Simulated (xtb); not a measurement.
# doublet C3H12AsB+: levels of theory compared

Wanted: a comparison of 3 runs (GFN2-xTB, GFN0-xTB, GFN1-xTB) of doublet C3H12AsB+. 

Program for the calculation: xtb 6.7.1.

10 further runs of the same task are left out: 10 set aside as unsound or not needed.

## 1. The molecule

C3H12AsB+ has 17 atoms, charge +1, and is taken as a doublet. As SMILES of the parent species, `CCC[BH2-][AsH3+]`. Geometry: a GFN2-xTB relaxation, a rough one for these elements and not checked as a minimum. This is one conformer, not always the lowest. That shape belongs to the parent species and isn't relaxed for this state.

Bond lengths: C1–C2 1.522 Å, C2–C3 1.532 Å, C3–B4 1.622 Å, B4–As5 2.138 Å, C1–H6 1.089 Å, C1–H7 1.087 Å, C1–H8 1.093 Å, C2–H9 1.107 Å, C2–H10 1.094 Å, C3–H11 1.092 Å, C3–H12 1.095 Å, B4–H13 1.195 Å, B4–H14 1.192 Å, As5–H15 1.490 Å, As5–H16 1.482 Å, As5–H17 1.487 Å. Some angles: C1–C2–C3 113.3°, C2–C3–B4 115.6°, C3–B4–As5 107.7°, C1–C2–H9 108.9°, C1–C2–H10 109.0°, C3–C2–H9 108.6°, C3–C2–H10 109.7°, C2–C1–H6 110.8°, C2–C1–H7 110.2°, C2–C1–H8 110.4°.

## 2. Energy and gradient at GFN2-xTB (run 1)

Contents of mol.xyz:

```xyz
17
start
C      0.06892000     1.06138000    -1.60865000
C      1.07517000     0.67615000    -0.53423000
C      1.07316000    -0.82182000    -0.21174000
B     -0.35150000    -1.43291000     0.26625000
As    -1.21527000    -0.05912000     1.65815000
H      0.16631000     2.11421000    -1.86888000
H      0.22911000     0.46636000    -2.50446000
H     -0.95006000     0.88195000    -1.25773000
H      0.84193000     1.23585000     0.39134000
H      2.07518000     0.98258000    -0.85574000
H      1.41851000    -1.36115000    -1.09671000
H      1.83683000    -0.98807000     0.55580000
H     -0.27836000    -2.40785000     0.95298000
H     -1.21377000    -1.50699000    -0.55270000
H     -1.74779000     1.30796000     1.39822000
H     -2.45902000    -0.49833000     2.33484000
H     -0.56934000     0.34979000     2.93327000
```

On the command line:

```bash
$ xtb mol.xyz --grad -c 1 -u 1 --gfn 2 > out.txt
```

Standard output:

```text
* xtb version 6.7.1
[...]
          :  # basis functions                  38          :
[...]
          :  # electrons                        31          :
[...]
          :  Hamiltonian                  GFN2-xTB          :
[...]
          :  net charge                          1          :
          :  unpaired electrons                  1          :
[...]
   *** convergence criteria satisfied after 19 iterations ***
[...]
         ::                     SUMMARY                     ::
         :::::::::::::::::::::::::::::::::::::::::::::::::::::
         :: total energy             -15.634607017138 Eh    ::
         :: gradient norm              0.048823094132 Eh/a0 ::
         :: HOMO-LUMO gap              6.989231402872 eV    ::
         ::.................................................::
         :: SCC energy               -15.825089300338 Eh    ::
         :: -> isotropic ES            0.099936477983 Eh    ::
         :: -> anisotropic ES         -0.011108326098 Eh    ::
         :: -> anisotropic XC          0.009852647922 Eh    ::
         :: -> dispersion             -0.009040428273 Eh    ::
         :: repulsion energy           0.190482283200 Eh    ::
         :: add. restraining           0.000000000000 Eh    ::
         :: total charge               1.000000000000 e     ::
         :::::::::::::::::::::::::::::::::::::::::::::::::::::
[...]
        16        1.3017           -0.5858054             -15.9406 (HOMO)
        17                         -0.3289559              -8.9513 (LUMO)
[...]
          | TOTAL ENERGY              -15.634607017138 Eh   |
          | GRADIENT NORM               0.048823094132 Eh/α |
          | HOMO-LUMO GAP               6.989231402872 eV   |
           -------------------------------------------------
[...]
```

Standard error:

```text
normal termination of xtb
```

Run time: 0.025 s. Hardware: 1 thread of Arm Neoverse V2, shared host.

## 3. Energy and forces at GFN0-xTB (run 2)

mol.xyz is that of step 2.

On the command line:

```bash
$ xtb mol.xyz --chrg 1 -u 1 --grad --gfn 0 --json > run.log 2> xtb.err
```

Standard output:

```text
* xtb version 6.7.1
[...]
          :  # basis functions                  50          :
[...]
          :  # electrons                        31          :
[...]
 Zeroth order Hamiltonian       ...        0 min,  0.000 sec ( 13.435%)
[...]
         ::                     SUMMARY                     ::
         :::::::::::::::::::::::::::::::::::::::::::::::::::::
         :: total energy             -15.055992860157 Eh    ::
         :: gradient norm              0.068353938110 Eh/a0 ::
         :: HOMO-LUMO gap              6.292601572014 eV    ::
         ::.................................................::
         :: H0 energy                -16.566192715147 Eh    ::
         :: repulsion energy           0.214719641801 Eh    ::
         :: electrostat energy         1.312786376088 Eh    ::
         :: -> Gsolv                   0.000000000000 Eh    ::
         ::    -> Gsasa                0.000000000000 Eh    ::
         ::    -> Gshift               0.000000000000 Eh    ::
         :: dispersion energy         -0.004450735208 Eh    ::
         :: short-range corr.         -0.012855427691 Eh    ::
         :: add. restraining           0.000000000000 Eh    ::
         :: total charge               1.000000000000 e     ::
         :::::::::::::::::::::::::::::::::::::::::::::::::::::
[...]
        16        1.0120           -0.4434127             -12.0659 (HOMO)
        17                         -0.2121639              -5.7733 (LUMO)
[...]
          | TOTAL ENERGY              -15.055992860157 Eh   |
          | GRADIENT NORM               0.068353938110 Eh/α |
          | HOMO-LUMO GAP               6.292601572014 eV   |
           -------------------------------------------------
[...]
```

Standard error:

```text
normal termination of xtb
```

Wall time 0.022 s (1 thread of Arm Neoverse V2, shared host).

## 4. Energy and gradient at GFN1-xTB (run 3)

Contents of detailed.inp:

```
$chrg 1
$spin 1
$end
```

Contents of in.coord:

```
$coord angs
     0.0689200     1.0613800    -1.6086500  C
     1.0751700     0.6761500    -0.5342300  C
     1.0731600    -0.8218200    -0.2117400  C
    -0.3515000    -1.4329100     0.2662500  B
    -1.2152700    -0.0591200     1.6581500  As
     0.1663100     2.1142100    -1.8688800  H
     0.2291100     0.4663600    -2.5044600  H
    -0.9500600     0.8819500    -1.2577300  H
     0.8419300     1.2358500     0.3913400  H
     2.0751800     0.9825800    -0.8557400  H
     1.4185100    -1.3611500    -1.0967100  H
     1.8368300    -0.9880700     0.5558000  H
    -0.2783600    -2.4078500     0.9529800  H
    -1.2137700    -1.5069900    -0.5527000  H
    -1.7477900     1.3079600     1.3982200  H
    -2.4590200    -0.4983300     2.3348400  H
    -0.5693400     0.3497900     2.9332700  H
$end
```

On the command line:

```bash
$ xtb in.coord --input detailed.inp --gfn 1 --grad | tee run.log
```

Standard output:

```text
* xtb version 6.7.1
[...]
          :  # basis functions                  50          :
[...]
          :  # electrons                        31          :
[...]
          :  Hamiltonian                  GFN1-xTB          :
[...]
          :  net charge                          1          :
          :  unpaired electrons                  1          :
[...]
   *** convergence criteria satisfied after 17 iterations ***
[...]
         ::                     SUMMARY                     ::
         :::::::::::::::::::::::::::::::::::::::::::::::::::::
         :: total energy             -16.035868644048 Eh    ::
         :: gradient norm              0.059141710819 Eh/a0 ::
         :: HOMO-LUMO gap              6.801635916342 eV    ::
         ::.................................................::
         :: SCC energy               -16.222548621556 Eh    ::
         :: -> electrostatic           0.098619800842 Eh    ::
         :: repulsion energy           0.193483961101 Eh    ::
         :: dispersion energy         -0.006803983593 Eh    ::
         :: halogen bond corr.         0.000000000000 Eh    ::
         :: add. restraining           0.000000000000 Eh    ::
         :: total charge               1.000000000062 e     ::
         :::::::::::::::::::::::::::::::::::::::::::::::::::::
[...]
        16        1.2878           -0.6349062             -17.2767 (HOMO)
        17                         -0.3849506             -10.4750 (LUMO)
[...]
          | TOTAL ENERGY              -16.035868644048 Eh   |
          | GRADIENT NORM               0.059141710819 Eh/α |
          | HOMO-LUMO GAP               6.801635916342 eV   |
           -------------------------------------------------
[...]
```

Standard error:

```text
normal termination of xtb
```

Wall time 0.03 s (1 thread of Arm Neoverse V2, shared host).

## 5. Overview of the runs

```
run     level  energy (Eh)  HOMO energy (eV)  LUMO energy (eV)  dispersion energy (kJ/mol)  wall time
  1  GFN2-xTB   -15.634607            -15.94             -8.95                      -23.74    0.025 s
  2  GFN0-xTB   -15.055993            -12.07             -5.77                      -11.69    0.022 s
  3  GFN1-xTB   -16.035869            -17.28            -10.47                      -17.86     0.03 s
```

## 6. Summary of results

| quantity | value |
| --- | --- |
| run 3: total energy | -16.03587 Eh |
| run 3: HOMO energy (partly filled) | -17.28 eV |
| run 3: LUMO energy | -10.47 eV |
| run 3: dispersion energy | -17.86 kJ/mol |
| run 3: largest force on an atom | 1.424 eV/Å |

Force-field and semi-empirical energies have zeros of their own, so their totals don't compare. All runs together took 0.077 s, the longest 0.03 s.
